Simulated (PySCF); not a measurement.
# cyclopropylboronic acid (C₃H₇BO₂): NMR shifts at several levels of theory

Aim: compute the NMR shifts of cyclopropylboronic acid (C₃H₇BO₂) (`OB(O)C1CC1`) at several levels, and see how far they spread and what each costs.

The runs use PySCF 2.14.0, with density-fitted response routines of our own; the level of theory stands in each step. All values are computed, except where a source is named. Atoms count from 0, in the outputs and in this text.

## 1. Starting geometry

13 atoms, charge 0, multiplicity 1; geometry from: PBE0-D3(BJ)/def2-SVP.

Bonds of the start (Å): O0–B1 1.37, B1–O2 1.36, B1–C3 1.56, C3–C4 1.52, C4–C5 1.48, C5–C3 1.52, O0–H6 0.96, O2–H7 0.96, C3–H8 1.10, C4–H9 1.09, C4–H10 1.09, C5–H11 1.09, C5–H12 1.09.

## 2. Nuclear shieldings: PBE0/6-31G*

The job: settings as JSON, then the geometry in Å.

```
{"job": {"kind": "nmr", "xc": "PBE0", "basis": "6-31G*", "pop": true}, "charge": 0, "multiplicity": 1}
O      2.132183     1.112737    -0.548212
B      1.098203     0.218497    -0.483186
O      1.185748    -0.908529    -1.243516
C     -0.166707     0.428858     0.405717
C     -1.512617    -0.024050    -0.127580
C     -0.873530    -0.784277     0.976234
H      1.996029     1.877799     0.016601
H      2.001330    -0.923762    -1.755586
H     -0.199447     1.322977     1.039479
H     -1.529066    -0.477081    -1.122551
H     -2.381811     0.597658     0.104178
H     -1.296522    -0.695950     1.980613
H     -0.446374    -1.763695     0.745086
```

Level: GIAO PBE0/6-31G* NMR shielding, non-relativistic, gas phase.

Started as:

```sh
$ OMP_NUM_THREADS=1 python probes_run.py task.json out
```

The driver reads the jobs from task.json and runs them one after another.

Log:

```text
coarse grid: 10856 points
cycle   1  E = -293.4741098468  dE =  8.769e-01  |g| = 8.533e-01  |ddm| = 3.257e+00
cycle   2  E = -293.3827126844  dE =  9.140e-02  |g| = 1.116e+00  |ddm| = 1.451e+00
cycle   3  E = -293.6175104696  dE = -2.348e-01  |g| = 7.477e-02  |ddm| = 8.404e-01
cycle   4  E = -293.6185935664  dE = -1.083e-03  |g| = 3.164e-02  |ddm| = 9.064e-02
cycle   5  E = -293.6188300343  dE = -2.365e-04  |g| = 5.560e-03  |ddm| = 3.116e-02
cycle   6  E = -293.6188364026  dE = -6.368e-06  |g| = 1.872e-03  |ddm| = 5.595e-03
final grid: 104856 points
cycle   7  E = -293.5662917658  dE = -2.802e-05  |g| = 7.998e-03  |ddm| = 2.216e-02
cycle   8  E = -293.5662823702  dE =  9.396e-06  |g| = 1.045e-02  |ddm| = 1.597e-02
cycle   9  E = -293.5663076048  dE = -2.523e-05  |g| = 7.001e-04  |ddm| = 8.689e-03
cycle  10  E = -293.5663076969  dE = -9.214e-08  |g| = 2.095e-04  |ddm| = 6.258e-04
cycle  11  E = -293.5663077055  dE = -8.636e-09  |g| = 4.368e-05  |ddm| = 1.925e-04
cycle  12  E = -293.5663077058  dE = -2.834e-10  |g| = 2.458e-05  |ddm| = 4.828e-05
converged SCF energy = -293.5663077058

GIAO shielding tensors (ppm)
atom      isotropic    diamagn.    paramagn.     s11        s22        s33       span
  0 O      217.330     390.640    -173.310    108.021    271.133    272.836    164.814
  1 B       85.872     197.424    -111.551     62.135     89.374    106.108     43.973
  2 O      244.207     386.883    -142.676    154.258    278.603    299.760    145.502
  3 C      195.996     250.865     -54.869    164.745    184.767    238.475     73.730
  4 C      186.607     252.709     -66.102    161.173    181.989    216.658     55.485
  5 C      186.839     252.796     -65.956    161.671    182.047    216.800     55.129
  6 H       28.375      29.665      -1.289     22.999     26.257     35.870     12.871
  7 H       29.067      27.186       1.881     23.314     24.879     39.008     15.694
  8 H       32.651      31.796       0.855     25.648     29.936     42.371     16.722
  9 H       31.151      30.998       0.152     25.072     28.990     39.390     14.318
 10 H       31.288      30.339       0.949     25.695     27.123     41.045     15.349
 11 H       31.299      30.334       0.964     25.688     27.152     41.056     15.368
 12 H       31.105      30.989       0.116     24.971     28.977     39.366     14.395
```

Wall time 14 s (1 thread of Arm Neoverse N1, shared host).

Shifts follow as δ = σ(reference) − σ, with reference shieldings (ppm) from runs at the same level and on the same kind of geometry: ¹H TMS 31.96, ¹³C TMS 194.1, ¹⁷O H2O 324.2, ¹¹B BF3·OEt2 112.3. The references are single molecules in the gas phase, so shifts against H2O, NH3, PH3, H3PO4 or CFCl3 are not on the usual liquid scales and can be off by tens of ppm. Atoms listed in one row are averaged.

```
   atoms                               environment  σ (ppm)  δ (ppm)
  C4, C5                three-membered-ring carbon    186.7      7.4
      C3                three-membered-ring carbon    196.0     -1.9
  H6, H7         hydrogen on an oxygen bonded to B    28.72     3.24
 H9, H12  hydrogen on a three-membered-ring carbon    31.13     0.84
H10, H11  hydrogen on a three-membered-ring carbon    31.29     0.67
      H8  hydrogen on a three-membered-ring carbon    32.65    -0.69
  O0, O2                     oxygen bonded to B, H    230.8     93.4
      B1                    boron bonded to C, 2 O     85.9     26.4
```

The run also stored atomic charges by several schemes (e):

```
 atoms  Mulliken    IAO  Hirshfeld  ESP fit
O0, O2     -0.61  -0.55      -0.26    -0.61
    B1      0.55   0.51       0.21     0.54
    C3     -0.35  -0.31      -0.12    -0.32
C4, C5     -0.37  -0.27      -0.08    -0.31
```

Mayer bond orders: O0–B1 1.18, B1–O2 1.20, B1–C3 0.98, C3–C4 0.93, C4–C5 0.98, C5–C3 0.93.

Ring of atoms C3, C4, C5: NICS(0) -45.0, NICS(1) -8.6, NICS(1)zz -25.4 ppm (means of both faces).

In rings of three or four atoms NICS is ruled by the nearby σ bonds, so it says little on aromaticity.

## 3. NMR shieldings: PBE0/6-311+G(2d,p)

Settings changed since step 2:

```diff
@@ -1,2 +1,2 @@
-{"job": {"kind": "nmr", "xc": "PBE0", "basis": "6-31G*", "pop": true}, "charge": 0, "multiplicity": 1}
+{"job": {"kind": "nmr", "xc": "PBE0", "basis": "6-311+G(2d,p)", "pop": true}, "charge": 0, "multiplicity": 1}
 O      2.132183     1.112737    -0.548212
```

Method: GIAO PBE0/6-311+G(2d,p) NMR shielding, non-relativistic, gas phase.

Log:

```text
coarse grid: 10856 points
cycle   1  E = -293.5300311074  dE =  8.731e-01  |g| = 8.820e-01  |ddm| = 3.193e+00
cycle   2  E = -293.3837862736  dE =  1.462e-01  |g| = 1.271e+00  |ddm| = 2.922e+00
cycle   3  E = -293.6750245065  dE = -2.912e-01  |g| = 7.424e-02  |ddm| = 2.246e+00
cycle   4  E = -293.6758040362  dE = -7.795e-04  |g| = 4.332e-02  |ddm| = 1.283e-01
cycle   5  E = -293.6762432401  dE = -4.392e-04  |g| = 5.276e-03  |ddm| = 5.844e-02
cycle   6  E = -293.6762484387  dE = -5.199e-06  |g| = 1.529e-03  |ddm| = 7.562e-03
final grid: 104856 points
cycle   7  E = -293.6769989678  dE = -6.916e-05  |g| = 8.502e-03  |ddm| = 7.373e-02
cycle   8  E = -293.6769864826  dE =  1.249e-05  |g| = 1.147e-02  |ddm| = 2.264e-02
cycle   9  E = -293.6770142603  dE = -2.778e-05  |g| = 7.999e-04  |ddm| = 1.231e-02
cycle  10  E = -293.6770143409  dE = -8.064e-08  |g| = 3.951e-04  |ddm| = 9.794e-04
cycle  11  E = -293.6770143731  dE = -3.221e-08  |g| = 5.576e-05  |ddm| = 5.013e-04
cycle  12  E = -293.6770143736  dE = -5.297e-10  |g| = 2.323e-05  |ddm| = 7.568e-05
converged SCF energy = -293.6770143736

GIAO shielding tensors (ppm)
atom      isotropic    diamagn.    paramagn.     s11        s22        s33       span
  0 O      205.556     385.318    -179.762     90.787    256.612    269.270    178.483
  1 B       72.343     186.298    -113.955     46.307     75.722     95.000     48.693
  2 O      230.902     391.866    -160.964    133.940    273.575    285.193    151.253
  3 C      189.572     243.034     -53.462    156.967    175.286    236.462     79.495
  4 C      180.422     247.572     -67.150    154.146    175.337    211.782     57.636
  5 C      180.714     247.946     -67.232    154.636    175.424    212.083     57.447
  6 H       28.226      31.565      -3.339     22.536     26.149     35.994     13.458
  7 H       28.922      31.192      -2.270     22.931     24.784     39.051     16.120
  8 H       32.205      30.994       1.211     25.329     29.435     41.850     16.521
  9 H       30.879      30.855       0.025     24.851     28.561     39.226     14.374
 10 H       30.968      30.726       0.242     25.280     26.686     40.937     15.657
 11 H       30.978      30.747       0.231     25.273     26.714     40.946     15.674
 12 H       30.836      30.982      -0.146     24.757     28.549     39.202     14.445
```

It took 39 s on 1 thread of Arm Neoverse N1, shared host; peak memory 0.9 GiB.

In short: δ C4 5.9, C3 -3.1, O0 108.3, B1 30.1, H6 2.94, H9 0.65 ppm (means over like atoms).

## 4. Nuclear shieldings: PBE0/def2-SVP

Settings changed since step 3:

```diff
@@ -1,2 +1,2 @@
-{"job": {"kind": "nmr", "xc": "PBE0", "basis": "6-311+G(2d,p)", "pop": true}, "charge": 0, "multiplicity": 1}
+{"job": {"kind": "nmr", "xc": "PBE0", "basis": "def2-SVP", "pop": true}, "charge": 0, "multiplicity": 1}
 O      2.132183     1.112737    -0.548212
```

Level: GIAO PBE0/def2-SVP NMR shielding, non-relativistic, gas phase.

Log:

```text
coarse grid: 10856 points
cycle   1  E = -293.1832264967  dE =  8.238e-01  |g| = 8.327e-01  |ddm| = 3.680e+00
cycle   2  E = -293.0864769163  dE =  9.675e-02  |g| = 1.112e+00  |ddm| = 1.596e+00
cycle   3  E = -293.3180120921  dE = -2.315e-01  |g| = 6.942e-02  |ddm| = 9.507e-01
cycle   4  E = -293.3188965804  dE = -8.845e-04  |g| = 3.231e-02  |ddm| = 9.257e-02
cycle   5  E = -293.3191476521  dE = -2.511e-04  |g| = 5.305e-03  |ddm| = 3.380e-02
cycle   6  E = -293.3191534269  dE = -5.775e-06  |g| = 1.706e-03  |ddm| = 6.053e-03
final grid: 104856 points
cycle   7  E = -293.3711807864  dE = -3.325e-05  |g| = 8.361e-03  |ddm| = 2.916e-02
cycle   8  E = -293.3711685798  dE =  1.221e-05  |g| = 1.136e-02  |ddm| = 1.650e-02
cycle   9  E = -293.3711972607  dE = -2.868e-05  |g| = 6.126e-04  |ddm| = 9.264e-03
cycle  10  E = -293.3711973341  dE = -7.340e-08  |g| = 2.106e-04  |ddm| = 6.381e-04
cycle  11  E = -293.3711973432  dE = -9.100e-09  |g| = 3.947e-05  |ddm| = 2.169e-04
cycle  12  E = -293.3711973434  dE = -2.083e-10  |g| = 2.396e-05  |ddm| = 5.026e-05
converged SCF energy = -293.3711973434

GIAO shielding tensors (ppm)
atom      isotropic    diamagn.    paramagn.     s11        s22        s33       span
  0 O      223.443     381.220    -157.777    106.350    281.377    282.602    176.251
  1 B       81.716     204.442    -122.725     57.093     85.195    102.862     45.769
  2 O      248.507     379.161    -130.655    152.651    284.749    308.120    155.470
  3 C      196.622     252.077     -55.454    164.209    186.294    239.364     75.155
  4 C      187.301     250.515     -63.213    160.812    184.055    217.037     56.224
  5 C      187.572     250.561     -62.989    161.305    184.173    217.238     55.933
  6 H       27.653      32.296      -4.643     21.813     25.436     35.711     13.898
  7 H       28.286      29.409      -1.123     22.068     23.922     38.868     16.800
  8 H       32.288      33.339      -1.051     25.323     29.517     42.024     16.701
  9 H       30.823      31.687      -0.864     24.651     28.636     39.182     14.530
 10 H       30.939      30.345       0.594     25.234     26.742     40.841     15.607
 11 H       30.947      30.315       0.631     25.227     26.758     40.854     15.627
 12 H       30.771      31.651      -0.879     24.549     28.619     39.146     14.597
```

Wall time 17 s (1 thread of Arm Neoverse N1, shared host); peak memory 0.69 GiB.

This run: δ C4 6.3, C3 -2.9, O0 107.1, B1 28.9, H6 3.37, H9 0.54 ppm (means over like atoms).

## 5. Shielding tensors: PBE0/def2-TZVP

Settings changed since step 4:

```diff
@@ -1,2 +1,2 @@
-{"job": {"kind": "nmr", "xc": "PBE0", "basis": "def2-SVP", "pop": true}, "charge": 0, "multiplicity": 1}
+{"job": {"kind": "nmr", "xc": "PBE0", "basis": "def2-TZVP", "pop": true}, "charge": 0, "multiplicity": 1}
 O      2.132183     1.112737    -0.548212
```

With the program's defaults for keys left out, this is: GIAO PBE0/def2-TZVP NMR shielding, non-relativistic, gas phase.

Log:

```text
coarse grid: 10856 points
cycle   1  E = -293.5628627473  dE =  8.642e-01  |g| = 8.928e-01  |ddm| = 2.626e+00
cycle   2  E = -293.4238634208  dE =  1.390e-01  |g| = 1.267e+00  |ddm| = 1.560e+00
cycle   3  E = -293.7096979931  dE = -2.858e-01  |g| = 7.257e-02  |ddm| = 1.066e+00
cycle   4  E = -293.7104340356  dE = -7.360e-04  |g| = 4.292e-02  |ddm| = 8.159e-02
cycle   5  E = -293.7108612947  dE = -4.273e-04  |g| = 5.376e-03  |ddm| = 3.401e-02
cycle   6  E = -293.7108668656  dE = -5.571e-06  |g| = 1.535e-03  |ddm| = 4.695e-03
final grid: 104856 points
cycle   7  E = -293.7007771965  dE = -8.358e-05  |g| = 8.432e-03  |ddm| = 7.330e-02
cycle   8  E = -293.7007650172  dE =  1.218e-05  |g| = 1.136e-02  |ddm| = 1.347e-02
cycle   9  E = -293.7007928834  dE = -2.787e-05  |g| = 7.528e-04  |ddm| = 7.302e-03
cycle  10  E = -293.7007929549  dE = -7.157e-08  |g| = 3.707e-04  |ddm| = 6.763e-04
cycle  11  E = -293.7007929817  dE = -2.680e-08  |g| = 5.262e-05  |ddm| = 2.856e-04
cycle  12  E = -293.7007929822  dE = -4.874e-10  |g| = 2.153e-05  |ddm| = 5.613e-05
converged SCF energy = -293.7007929822

GIAO shielding tensors (ppm)
atom      isotropic    diamagn.    paramagn.     s11        s22        s33       span
  0 O      206.977     386.074    -179.097     87.923    259.113    273.893    185.970
  1 B       72.633     195.154    -122.522     46.244     76.003     95.652     49.407
  2 O      233.576     384.541    -150.965    136.398    276.266    288.063    151.665
  3 C      190.289     248.168     -57.879    157.162    175.457    238.249     81.087
  4 C      180.592     246.304     -65.712    153.954    175.330    212.492     58.538
  5 C      180.909     246.397     -65.488    154.475    175.447    212.805     58.331
  6 H       28.082      30.503      -2.421     22.309     26.071     35.866     13.557
  7 H       28.868      28.199       0.669     22.873     24.775     38.955     16.082
  8 H       32.154      32.665      -0.511     25.323     29.305     41.833     16.509
  9 H       30.827      30.416       0.410     24.809     28.447     39.224     14.415
 10 H       30.907      30.156       0.751     25.263     26.571     40.886     15.623
 11 H       30.916      30.141       0.775     25.258     26.594     40.896     15.638
 12 H       30.783      30.409       0.374     24.715     28.433     39.200     14.485
```

Wall time 46 s (1 thread of Arm Neoverse N1, shared host); peak memory 1 GiB.

This run: δ C4 5.9, C3 -3.6, O0 112.3, B1 30.0, H6 3.01, H9 0.68 ppm (means over like atoms).

## 6. NMR shieldings: PBE0/cc-pVDZ

Settings changed since step 5:

```diff
@@ -1,2 +1,2 @@
-{"job": {"kind": "nmr", "xc": "PBE0", "basis": "def2-TZVP", "pop": true}, "charge": 0, "multiplicity": 1}
+{"job": {"kind": "nmr", "xc": "PBE0", "basis": "cc-pVDZ", "pop": true}, "charge": 0, "multiplicity": 1}
 O      2.132183     1.112737    -0.548212
```

With the program's defaults for keys left out, this is: GIAO PBE0/cc-pVDZ NMR shielding, non-relativistic, gas phase.

Log:

```text
coarse grid: 10856 points
cycle   1  E = -293.4558271516  dE =  9.011e-01  |g| = 8.445e-01  |ddm| = 6.817e+00
cycle   2  E = -293.3570857423  dE =  9.874e-02  |g| = 1.125e+00  |ddm| = 2.553e+00
cycle   3  E = -293.5940970783  dE = -2.370e-01  |g| = 7.071e-02  |ddm| = 1.393e+00
cycle   4  E = -293.5950226816  dE = -9.256e-04  |g| = 3.278e-02  |ddm| = 1.633e-01
cycle   5  E = -293.5952813232  dE = -2.586e-04  |g| = 5.305e-03  |ddm| = 5.554e-02
cycle   6  E = -293.5952871744  dE = -5.851e-06  |g| = 1.727e-03  |ddm| = 1.029e-02
final grid: 104856 points
cycle   7  E = -293.6001049795  dE = -3.224e-05  |g| = 8.156e-03  |ddm| = 5.575e-02
cycle   8  E = -293.6000941169  dE =  1.086e-05  |g| = 1.080e-02  |ddm| = 2.911e-02
cycle   9  E = -293.6001215650  dE = -2.745e-05  |g| = 6.694e-04  |ddm| = 1.584e-02
cycle  10  E = -293.6001216467  dE = -8.168e-08  |g| = 2.141e-04  |ddm| = 1.199e-03
cycle  11  E = -293.6001216558  dE = -9.082e-09  |g| = 4.148e-05  |ddm| = 3.093e-04
cycle  12  E = -293.6001216561  dE = -2.735e-10  |g| = 2.287e-05  |ddm| = 7.647e-05
converged SCF energy = -293.6001216561

GIAO shielding tensors (ppm)
atom      isotropic    diamagn.    paramagn.     s11        s22        s33       span
  0 O      221.553     379.581    -158.029    101.977    280.565    282.117    180.141
  1 B       85.051     207.295    -122.244     59.500     87.223    108.431     48.931
  2 O      248.853     377.185    -128.332    152.547    285.766    308.247    155.701
  3 C      197.755     250.310     -52.555    166.266    186.117    240.883     74.617
  4 C      189.388     251.000     -61.612    163.396    185.603    219.164     55.768
  5 C      189.646     251.086     -61.439    163.918    185.670    219.351     55.433
  6 H       27.942      32.803      -4.860     22.419     25.703     35.705     13.286
  7 H       28.626      29.867      -1.241     22.563     24.274     39.040     16.476
  8 H       32.202      33.348      -1.146     25.304     29.476     41.827     16.523
  9 H       30.735      31.791      -1.056     24.598     28.589     39.018     14.420
 10 H       30.847      30.192       0.655     25.171     26.722     40.648     15.477
 11 H       30.856      30.165       0.691     25.165     26.743     40.661     15.496
 12 H       30.686      31.759      -1.073     24.490     28.575     38.992     14.503
```

It took 18 s on 1 thread of Arm Neoverse N1, shared host.

This run: δ C4 7.2, C3 -1.0, O0 108.1, B1 28.8, H6 3.01, H9 0.58 ppm (means over like atoms).

## 7. Shielding tensors: PBE0/cc-pVTZ

Settings changed since step 6:

```diff
@@ -1,2 +1,2 @@
-{"job": {"kind": "nmr", "xc": "PBE0", "basis": "cc-pVDZ", "pop": true}, "charge": 0, "multiplicity": 1}
+{"job": {"kind": "nmr", "xc": "PBE0", "basis": "cc-pVTZ", "pop": true}, "charge": 0, "multiplicity": 1}
 O      2.132183     1.112737    -0.548212
```

Method: GIAO PBE0/cc-pVTZ NMR shielding, non-relativistic, gas phase.

Log:

```text
coarse grid: 10856 points
cycle   1  E = -293.5617954077  dE =  8.613e-01  |g| = 8.908e-01  |ddm| = 7.309e+00
cycle   2  E = -293.4326274635  dE =  1.292e-01  |g| = 1.251e+00  |ddm| = 2.706e+00
cycle   3  E = -293.7072044501  dE = -2.746e-01  |g| = 7.092e-02  |ddm| = 1.602e+00
cycle   4  E = -293.7079438823  dE = -7.394e-04  |g| = 4.095e-02  |ddm| = 1.634e-01
cycle   5  E = -293.7083261283  dE = -3.822e-04  |g| = 5.545e-03  |ddm| = 6.362e-02
cycle   6  E = -293.7083319377  dE = -5.809e-06  |g| = 1.651e-03  |ddm| = 8.673e-03
final grid: 104856 points
cycle   7  E = -293.6935195780  dE = -9.699e-05  |g| = 8.696e-03  |ddm| = 1.225e-01
cycle   8  E = -293.6935070493  dE =  1.253e-05  |g| = 1.163e-02  |ddm| = 2.994e-02
cycle   9  E = -293.6935362038  dE = -2.915e-05  |g| = 7.614e-04  |ddm| = 1.616e-02
cycle  10  E = -293.6935362749  dE = -7.105e-08  |g| = 3.792e-04  |ddm| = 1.453e-03
cycle  11  E = -293.6935363024  dE = -2.747e-08  |g| = 5.436e-05  |ddm| = 5.491e-04
cycle  12  E = -293.6935363029  dE = -5.369e-10  |g| = 1.794e-05  |ddm| = 7.488e-05
converged SCF energy = -293.6935363029

GIAO shielding tensors (ppm)
atom      isotropic    diamagn.    paramagn.     s11        s22        s33       span
  0 O      207.423     382.260    -174.837     87.913    260.509    273.845    185.932
  1 B       73.209     195.670    -122.461     47.742     76.360     95.524     47.783
  2 O      234.550     380.540    -145.989    137.202    277.459    288.989    151.787
  3 C      190.274     246.222     -55.948    157.806    175.911    237.106     79.300
  4 C      180.857     246.325     -65.468    154.617    175.469    212.486     57.869
  5 C      181.147     246.405     -65.258    155.115    175.554    212.772     57.656
  6 H       27.597      31.704      -4.107     21.704     25.378     35.710     14.006
  7 H       28.399      30.050      -1.650     22.222     24.067     38.909     16.687
  8 H       31.963      31.994      -0.031     25.085     29.077     41.728     16.643
  9 H       30.638      30.439       0.199     24.540     28.215     39.158     14.618
 10 H       30.726      30.043       0.682     25.013     26.337     40.827     15.814
 11 H       30.735      30.043       0.692     25.009     26.358     40.839     15.830
 12 H       30.594      30.440       0.153     24.448     28.200     39.133     14.684
```

Wall time 64 s (1 thread of Arm Neoverse N1, shared host); peak memory 0.98 GiB.

This run: δ C4 6.3, C3 -3.0, O0 113.9, B1 29.5, H6 3.29, H9 0.68 ppm (means over like atoms).

(Part 1 of 2 ends here.)
